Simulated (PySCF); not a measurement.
# C₃H₇NSi: core binding energies at several levels of theory, part 3 of 4

PySCF 2.14.0. Atoms count from 0.

## Step 7: Core holes by ΔSCF: HF, X2C

The job: settings as JSON, then the geometry in Å.

```
{"job": {"kind": "xps", "xc": "HF"}, "charge": 0, "multiplicity": 1}
Si     1.412109    -0.189565     0.230731
C     -0.016589    -0.171321    -1.011225
C     -1.387030     0.108231    -0.443366
C     -1.801225    -0.275951     0.891032
N     -1.524112     0.944296     0.820720
H      2.662453    -0.559836    -0.500599
H      1.605681     1.138359     0.882424
H      1.165439    -1.213378     1.294395
H     -0.019874    -1.150567    -1.523120
H      0.222373     0.572347    -1.791604
H     -2.167904     0.291545    -1.195339
H     -2.129666    -1.001594     1.640108
```

Method: delta-SCF UKS HF, pcX-2 on the ionised atom, pcseg-1 elsewhere, spin-free X2C.

Standard output:

```text
ground state, core basis on atom 0 (Si), 151 functions
  cycle   1  E = -461.52876519  |g| = 4.80e-01
  cycle   2  E = -461.59322427  |g| = 2.70e-01
  cycle   3  E = -461.60889123  |g| = 7.86e-02
  cycle   4  E = -461.61091535  |g| = 2.36e-02
  cycle   5  E = -461.61109483  |g| = 5.40e-03
  cycle   6  E = -461.61111891  |g| = 2.81e-03
  cycle   7  E = -461.61112513  |g| = 1.10e-03
  cycle   8  E = -461.61112630  |g| = 4.21e-04
  E(ground) = -461.61112630 Eh
hole in Si 1s of atom 0
  cycle   1  E = -392.67625019  |g| = 4.32e+00
  cycle   2  E = -393.62850260  |g| = 1.00e+00
  cycle   3  E = -393.72317961  |g| = 7.80e-02
  cycle   4  E = -393.72479706  |g| = 1.64e-02
  cycle   5  E = -393.72494728  |g| = 6.56e-03
  cycle   6  E = -393.72498740  |g| = 3.30e-03
  cycle   7  E = -393.72500362  |g| = 1.84e-03
  cycle   8  E = -393.72501172  |g| = 1.03e-03
  cycle   9  E = -393.72501440  |g| = 4.27e-04
  E(ion) = -393.72501440 Eh   <S^2> = 0.7549   hole on atom = 1.000   binding energy = 1847.275 eV
hole in Si 2p of atom 0
  cycle   1  E = -457.38784641  |g| = 1.20e+00
  cycle   2  E = -457.67798670  |g| = 3.90e-01
  cycle   3  E = -457.70444124  |g| = 2.87e-02
  cycle   4  E = -457.70495833  |g| = 1.14e-02
  cycle   5  E = -457.70509228  |g| = 6.35e-03
  cycle   6  E = -457.70515514  |g| = 3.67e-03
  cycle   7  E = -457.70518244  |g| = 1.79e-03
  cycle   8  E = -457.70519036  |g| = 8.44e-04
  cycle   9  E = -457.70519175  |g| = 3.17e-04
  E(ion) = -457.70519175 Eh   <S^2> = 0.7609   hole on atom = 1.002   binding energy = 106.286 eV
  2p3/2 = 106.093 eV   2p1/2 = 106.688 eV
ground state, core basis on atom 1 (C), 140 functions
  cycle   1  E = -461.54562070  |g| = 2.85e-02
  cycle   2  E = -461.54574065  |g| = 5.12e-03
  cycle   3  E = -461.54574851  |g| = 2.40e-03
  cycle   4  E = -461.54575018  |g| = 5.50e-04
  cycle   5  E = -461.54575031  |g| = 2.43e-04
  E(ground) = -461.54575031 Eh
hole in C 1s of atom 1
  cycle   1  E = -450.31597482  |g| = 1.50e+00
  cycle   2  E = -450.65384194  |g| = 8.10e-01
  cycle   3  E = -450.87476414  |g| = 1.16e-01
  cycle   4  E = -450.88039337  |g| = 3.00e-02
  cycle   5  E = -450.88099427  |g| = 1.69e-02
  cycle   6  E = -450.88138849  |g| = 9.65e-03
  cycle   7  E = -450.88159398  |g| = 4.19e-03
  cycle   8  E = -450.88163265  |g| = 1.45e-03
  cycle   9  E = -450.88163737  |g| = 8.28e-04
  cycle  10  E = -450.88163924  |g| = 6.76e-04
  cycle  11  E = -450.88164141  |g| = 5.82e-04
  cycle  12  E = -450.88164376  |g| = 5.19e-04
  cycle  13  E = -450.88164615  |g| = 4.79e-04
  E(ion) = -450.88164615 Eh   <S^2> = 0.7863   hole on atom = 1.000   binding energy = 290.185 eV
ground state, core basis on atom 2 (C), 140 functions
  cycle   1  E = -461.54979615  |g| = 3.27e-02
  cycle   2  E = -461.54994456  |g| = 6.66e-03
  cycle   3  E = -461.54995533  |g| = 2.81e-03
  cycle   4  E = -461.54995736  |g| = 4.96e-04
  E(ground) = -461.54995736 Eh
hole in C 1s of atom 2
  cycle   1  E = -450.26076262  |g| = 1.50e+00
  cycle   2  E = -450.53721718  |g| = 9.24e-01
  cycle   3  E = -450.81613944  |g| = 1.54e-01
  cycle   4  E = -450.82617318  |g| = 4.86e-02
  cycle   5  E = -450.82757283  |g| = 2.29e-02
  cycle   6  E = -450.82833110  |g| = 1.48e-02
  cycle   7  E = -450.82897643  |g| = 9.05e-03
  cycle   8  E = -450.82931477  |g| = 4.57e-03
  cycle   9  E = -450.82939816  |g| = 2.25e-03
  cycle  10  E = -450.82941740  |g| = 1.09e-03
  cycle  11  E = -450.82942128  |g| = 5.13e-04
  cycle  12  E = -450.82942204  |g| = 3.53e-04
  E(ion) = -450.82942204 Eh   <S^2> = 0.8269   hole on atom = 1.000   binding energy = 291.721 eV
ground state, core basis on atom 3 (C), 140 functions
  cycle   1  E = -461.54941923  |g| = 3.07e-02
  cycle   2  E = -461.54954803  |g| = 8.22e-03
  cycle   3  E = -461.54956226  |g| = 4.11e-03
  cycle   4  E = -461.54956632  |g| = 6.88e-04
  cycle   5  E = -461.54956649  |g| = 3.62e-04
  E(ground) = -461.54956649 Eh
hole in C 1s of atom 3
  cycle   1  E = -450.24956255  |g| = 1.49e+00
  cycle   2  E = -450.51806516  |g| = 9.34e-01
  cycle   3  E = -450.78856349  |g| = 2.04e-01
  cycle   4  E = -450.80599095  |g| = 6.59e-02
  cycle   5  E = -450.80881341  |g| = 2.91e-02
  cycle   6  E = -450.81089420  |g| = 2.45e-02
  cycle   7  E = -450.81298685  |g| = 2.25e-02
  cycle   8  E = -450.81535557  |g| = 2.13e-02
  cycle   9  E = -450.82060320  |g| = 1.35e-02
  cycle  10  E = -450.82178570  |g| = 5.66e-03
  cycle  11  E = -450.82191911  |g| = 3.24e-03
  cycle  12  E = -450.82188275  |g| = 3.25e-03
  cycle  13  E = -450.82192715  |g| = 1.78e-03
  cycle  14  E = -450.82194064  |g| = 4.87e-04
  E(ion) = -450.82194064 Eh   <S^2> = 1.1959   hole on atom = 1.000   binding energy = 291.914 eV
ground state, core basis on atom 4 (N), 140 functions
  cycle   1  E = -461.55874340  |g| = 3.23e-02
  cycle   2  E = -461.55885073  |g| = 1.07e-02
  cycle   3  E = -461.55886853  |g| = 6.27e-03
  cycle   4  E = -461.55887661  |g| = 5.04e-04
  cycle   5  E = -461.55887675  |g| = 2.14e-04
  E(ground) = -461.55887675 Eh
hole in N 1s of atom 4
  cycle   1  E = -445.96209761  |g| = 1.83e+00
  cycle   2  E = -446.24019061  |g| = 1.25e+00
  cycle   3  E = -446.66984599  |g| = 1.70e-01
  cycle   4  E = -446.68184302  |g| = 4.57e-02
  cycle   5  E = -446.68343195  |g| = 2.39e-02
  cycle   6  E = -446.68478134  |g| = 1.53e-02
  cycle   7  E = -446.68565208  |g| = 9.85e-03
  cycle   8  E = -446.68606759  |g| = 6.21e-03
  cycle   9  E = -446.68625078  |g| = 3.13e-03
  cycle  10  E = -446.68630615  |g| = 1.58e-03
  cycle  11  E = -446.68631643  |g| = 8.58e-04
  cycle  12  E = -446.68631941  |g| = 4.26e-04
  E(ion) = -446.68631941 Eh   <S^2> = 0.8775   hole on atom = 1.000   binding energy = 404.703 eV
```

Run time: 20 s. Hardware: 1 thread of Arm Neoverse V1, shared host; peak memory 0.56 GiB.

Binding energies by hole, beside the orbital energy of the ground state; the difference holds orbital relaxation and, for a density functional, its self-interaction error:

| hole | stands for | environment | ΔSCF (eV; 2p as the shell's mean) | −ε (eV) | ⟨S²⟩ |
| --- | --- | --- | --- | --- | --- |
| Si1s on Si0 | Si0 | silicon bonded to C, 3 H | 1847.28 | 1875.8 | 0.755 |
| Si2p on Si0 | Si0 | silicon bonded to C, 3 H | 106.29 | 114.9 | 0.761 |
| C1s on C1 | C1 | sp3 CH2 bonded to Si | 290.19 | 305.6 | 0.786 |
| C1s on C2 | C2 | three-membered-ring carbon | 291.72 | 307.2 | 0.827 |
| C1s on C3 | C3 | C=N carbon | 291.91 (doubtful) | 307.5 | 1.196 |
| N1s on N4 | N4 | imine nitrogen | 404.70 (doubtful) | 424.4 | 0.878 |

Doubtful: the ion did not converge, its hole moved, or its ⟨S²⟩ is well above 0.75.

With the spin-orbit splitting: Si0 2p3/2 106.09, 2p1/2 106.69 eV. The table gives each 2p level as the mean over the whole 2p shell (two parts 2p3/2, one part 2p1/2), which differs a little from the single hole in the log.

## Step 8: Core-electron binding energies: SCAN, X2C

Same as in step 7 but for these lines:

```diff
@@ -1,2 +1,2 @@
-{"job": {"kind": "xps", "xc": "HF"}, "charge": 0, "multiplicity": 1}
+{"job": {"kind": "xps", "basis": "pcX-1"}, "charge": 0, "multiplicity": 1}
 Si     1.412109    -0.189565     0.230731
```

Method: delta-SCF UKS SCAN, pcX-1 on the ionised atom, pcseg-1 elsewhere, spin-free X2C.

Standard output:

```text
ground state, core basis on atom 0 (Si), 131 functions
  cycle   1  E = -463.22410429  |g| = 3.91e-01
  cycle   2  E = -463.15737092  |g| = 6.35e-01
  cycle   3  E = -463.25875158  |g| = 1.77e-01
  cycle   4  E = -463.26539270  |g| = 5.88e-02
  cycle   5  E = -463.26618150  |g| = 1.99e-02
  cycle   6  E = -463.26628120  |g| = 4.61e-03
  cycle   7  E = -463.26628598  |g| = 1.15e-03
  cycle   8  E = -463.26628656  |g| = 4.14e-04
  E(ground) = -463.26427530 Eh
hole in Si 1s of atom 0
  cycle   1  E = -394.34702509  |g| = 4.35e+00
  cycle   2  E = -394.62650250  |g| = 2.02e+00
  cycle   3  E = -395.20081909  |g| = 5.82e-01
  cycle   4  E = -395.37596024  |g| = 2.04e-01
  cycle   5  E = -395.39578295  |g| = 1.03e-01
  cycle   6  E = -395.40048009  |g| = 4.01e-02
  cycle   7  E = -395.40084757  |g| = 2.85e-02
  cycle   8  E = -395.40123479  |g| = 4.02e-03
  cycle   9  E = -395.40124110  |g| = 1.16e-03
  cycle  10  E = -395.40124232  |g| = 2.50e-04
  E(ion) = -395.40767232 Eh   <S^2> = 0.7523   hole on atom = 1.000   binding energy = 1846.472 eV
hole in Si 2p of atom 0
  cycle   1  E = -459.00264974  |g| = 1.23e+00
  cycle   2  E = -458.96812959  |g| = 9.96e-01
  cycle   3  E = -459.30237920  |g| = 1.71e-01
  cycle   4  E = -459.31851837  |g| = 7.59e-02
  cycle   5  E = -459.32046723  |g| = 4.91e-02
  cycle   6  E = -459.32161251  |g| = 1.56e-02
  cycle   7  E = -459.32170989  |g| = 5.95e-03
  cycle   8  E = -459.32172785  |g| = 1.26e-03
  cycle   9  E = -459.32172715  |g| = 2.64e-04
  E(ion) = -459.33137590 Eh   <S^2> = 0.7519   hole on atom = 1.002   binding energy = 107.020 eV
  2p3/2 = 106.818 eV   2p1/2 = 107.438 eV
ground state, core basis on atom 1 (C), 119 functions
  cycle   1  E = -463.16808353  |g| = 4.59e-02
  cycle   2  E = -463.16793404  |g| = 5.06e-02
  cycle   3  E = -463.16862107  |g| = 9.60e-03
  cycle   4  E = -463.16864509  |g| = 3.64e-03
  cycle   5  E = -463.16864686  |g| = 1.09e-03
  cycle   6  E = -463.16864819  |g| = 1.60e-04
  E(ground) = -463.20884866 Eh
hole in C 1s of atom 1
  cycle   1  E = -451.92439772  |g| = 1.51e+00
  cycle   2  E = -451.11190479  |g| = 1.89e+00
  cycle   3  E = -452.41369166  |g| = 4.26e-01
  cycle   4  E = -452.43337491  |g| = 3.60e-01
  cycle   5  E = -452.49160479  |g| = 1.00e-01
  cycle   6  E = -452.49548308  |g| = 4.37e-02
  cycle   7  E = -452.49641680  |g| = 6.10e-03
  cycle   8  E = -452.49643689  |g| = 2.66e-03
  cycle   9  E = -452.49644244  |g| = 9.79e-04
  cycle  10  E = -452.49644402  |g| = 4.80e-04
  E(ion) = -452.53547473 Eh   <S^2> = 0.7679   hole on atom = 1.000   binding energy = 290.437 eV
ground state, core basis on atom 2 (C), 119 functions
  cycle   1  E = -463.16921344  |g| = 4.36e-02
  cycle   2  E = -463.16884564  |g| = 5.63e-02
  cycle   3  E = -463.16962085  |g| = 5.71e-03
  cycle   4  E = -463.16961336  |g| = 7.69e-03
  cycle   5  E = -463.16962701  |g| = 9.55e-04
  cycle   6  E = -463.16962799  |g| = 3.62e-04
  E(ground) = -463.20957799 Eh
hole in C 1s of atom 2
  cycle   1  E = -451.87748635  |g| = 1.51e+00
  cycle   2  E = -450.79501058  |g| = 2.08e+00
  cycle   3  E = -452.33119457  |g| = 5.13e-01
  cycle   4  E = -452.36139771  |g| = 4.14e-01
  cycle   5  E = -452.43526887  |g| = 1.48e-01
  cycle   6  E = -452.44561662  |g| = 3.43e-02
  cycle   7  E = -452.44623634  |g| = 7.46e-03
  cycle   8  E = -452.44627702  |g| = 4.40e-03
  cycle   9  E = -452.44629368  |g| = 2.13e-03
  cycle  10  E = -452.44630005  |g| = 9.19e-04
  cycle  11  E = -452.44630171  |g| = 3.05e-04
  E(ion) = -452.48500273 Eh   <S^2> = 0.7771   hole on atom = 1.000   binding energy = 291.831 eV
ground state, core basis on atom 3 (C), 119 functions
  cycle   1  E = -463.16841466  |g| = 4.65e-02
  cycle   2  E = -463.16720518  |g| = 8.36e-02
  cycle   3  E = -463.16881878  |g| = 1.76e-02
  cycle   4  E = -463.16887835  |g| = 7.77e-03
  cycle   5  E = -463.16889294  |g| = 1.67e-03
  cycle   6  E = -463.16889308  |g| = 3.99e-04
  E(ground) = -463.20997121 Eh
hole in C 1s of atom 3
  cycle   1  E = -451.86725844  |g| = 1.50e+00
  cycle   2  E = -449.49541074  |g| = 2.24e+00
  cycle   3  E = -452.11778371  |g| = 6.99e-01
  cycle   4  E = -452.23507723  |g| = 6.60e-01
  cycle   5  E = -452.41137081  |g| = 1.87e-01
  cycle   6  E = -452.42679791  |g| = 3.64e-02
  cycle   7  E = -452.42780502  |g| = 1.65e-02
  cycle   8  E = -452.42815750  |g| = 1.02e-02
  cycle   9  E = -452.42844651  |g| = 7.85e-03
  cycle  10  E = -452.42871420  |g| = 5.74e-03
  cycle  11  E = -452.42878631  |g| = 3.79e-03
  cycle  12  E = -452.42881392  |g| = 1.73e-03
  cycle  13  E = -452.42882293  |g| = 8.48e-04
  cycle  14  E = -452.42882516  |g| = 4.20e-04
  E(ion) = -452.46791473 Eh   <S^2> = 0.8948   hole on atom = 1.000   binding energy = 292.306 eV
ground state, core basis on atom 4 (N), 119 functions
  cycle   1  E = -463.16829988  |g| = 6.10e-02
  cycle   2  E = -463.16409545  |g| = 1.49e-01
  cycle   3  E = -463.16899669  |g| = 1.26e-02
  cycle   4  E = -463.16902568  |g| = 5.77e-03
  cycle   5  E = -463.16903438  |g| = 1.70e-03
  cycle   6  E = -463.16903587  |g| = 3.63e-04
  E(ground) = -463.20803187 Eh
hole in N 1s of atom 4
  cycle   1  E = -447.56966695  |g| = 1.85e+00
  cycle   2  E = -444.98642586  |g| = 2.51e+00
  cycle   3  E = -447.95345738  |g| = 7.08e-01
  cycle   4  E = -448.22363282  |g| = 3.57e-01
  cycle   5  E = -448.25671536  |g| = 2.24e-01
  cycle   6  E = -448.27799906  |g| = 2.00e-02
  cycle   7  E = -448.27830157  |g| = 8.81e-03
  cycle   8  E = -448.27835645  |g| = 4.98e-03
  cycle   9  E = -448.27837832  |g| = 1.87e-03
  cycle  10  E = -448.27838382  |g| = 8.21e-04
  cycle  11  E = -448.27838411  |g| = 4.45e-04
  E(ion) = -448.31703727 Eh   <S^2> = 0.7969   hole on atom = 1.000   binding energy = 405.205 eV
```

Run time: 26 s. Hardware: 1 thread of Arm Neoverse V1, shared host; peak memory 0.56 GiB.

Binding energies by hole, beside the orbital energy of the ground state; the difference holds orbital relaxation and, for a density functional, its self-interaction error:

| hole | stands for | environment | ΔSCF (eV; 2p as the shell's mean) | −ε (eV) | ⟨S²⟩ |
| --- | --- | --- | --- | --- | --- |
| Si1s on Si0 | Si0 | silicon bonded to C, 3 H | 1846.47 | 1793.2 | 0.752 |
| Si2p on Si0 | Si0 | silicon bonded to C, 3 H | 107.02 | 96.1 | 0.752 |
| C1s on C1 | C1 | sp3 CH2 bonded to Si | 290.44 | 273.6 | 0.768 |
| C1s on C2 | C2 | three-membered-ring carbon | 291.83 | 274.9 | 0.777 |
| C1s on C3 | C3 | C=N carbon | 292.31 (doubtful) | 275.2 | 0.895 |
| N1s on N4 | N4 | imine nitrogen | 405.20 | 386.3 | 0.797 |

Doubtful: the ion did not converge, its hole moved, or its ⟨S²⟩ is well above 0.75.

With the spin-orbit splitting: Si0 2p3/2 106.82, 2p1/2 107.44 eV. The table gives each 2p level as the mean over the whole 2p shell (two parts 2p3/2, one part 2p1/2), which differs a little from the single hole in the log.

[end of part 3 of 4]
